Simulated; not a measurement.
This script makes the interaction energy of a dimer with the counterpoise correction of CH4Si, SMILES C[SiH] with the program, Python API.

The script, `ch4si.py`:
```python
# -*- coding: utf-8 -*-
"""Interaction energy of two CH4Si molecules, with the counterpoise correction."""

from dataclasses import dataclass

import dft as az


@dataclass
class RunConfig:
    basis: str = "cc-pVDZ"
    level: str = "mp2"


cfg = RunConfig()

FIRST = [
    ("C", (-0.1429, -0.3847, -0.4389)),
    ("Si", (0.7686, 0.3435, 1.0629)),
    ("H", (-1.1999, -0.5169, -0.2179)),
    ("H", (0.2675, -1.3506, -0.7158)),
    ("H", (-0.0578, 0.2776, -1.298)),
    ("H", (0.3644, 1.6311, 1.6077)),
]
SECOND = [
    ("C", (1.1585, 2.4986, -2.3101)),
    ("Si", (1.7567, 3.0986, -0.6075)),
    ("H", (1.3918, 3.2329, -3.0783)),
    ("H", (0.0854, 2.3359, -2.3135)),
    ("H", (1.6433, 1.5625, -2.5795)),
    ("H", (3.1657, 3.3915, -0.391)),
]

def energy(atoms, ghosts=()):
    molecule = az.Crystal.molecule()
    for symbol, xyz in atoms:
        molecule = molecule.atom(symbol, xyz)
    calc = (
        molecule.calculation()
        .basis(gaussian=cfg.basis)
        .correlation(cfg.level)
    )
    deck = calc.input()
    if ghosts:
        deck = deck.set(az.key.basis.gaussian.ghost_atoms, [{"symbol": s, "position_ang": list(xyz)} for s, xyz in ghosts])
    return az.Session.from_dict(deck).plan().execute().report["free_energy_ev"]

# ghost atoms carry the functions of the partner
both = energy(FIRST + SECOND)
alone = energy(FIRST) + energy(SECOND)
ghosted = energy(FIRST, SECOND) + energy(SECOND, FIRST)
print(f"dimer {both:.6f} eV")
print(f"interaction, uncorrected   {96.485332 * (both - alone):8.3f} kJ/mol")
print(f"interaction, counterpoise  {96.485332 * (both - ghosted):8.3f} kJ/mol")
print(f"basis-set superposition    {96.485332 * (alone - ghosted):8.3f} kJ/mol")
```

How large is the interaction at this pose, and how much of it is basis-set superposition?

Uncorrected it is -5.475 kJ/mol, with the counterpoise correction 0.582 kJ/mol; the difference, 6.057 kJ/mol, is the superposition error. The sign changes with the correction, so this basis doesn't settle it.

The run itself:

`python ch4si.py` gives:
```text
dimer -17920.333531 eV
interaction, uncorrected     -5.475 kJ/mol
interaction, counterpoise     0.582 kJ/mol
basis-set superposition       6.057 kJ/mol
```

Caveats:
- Total energies depend on the basis set; only differences at equal settings carry meaning.
- The dimer is a generated trial pose of unrelaxed monomers, not a minimum, so the figure is no binding energy, and the basis set is small.
- Wall time of the script: 6.1 s on 1 thread of Arm Neoverse V1, on a shared host, peak memory 0.25 GiB.
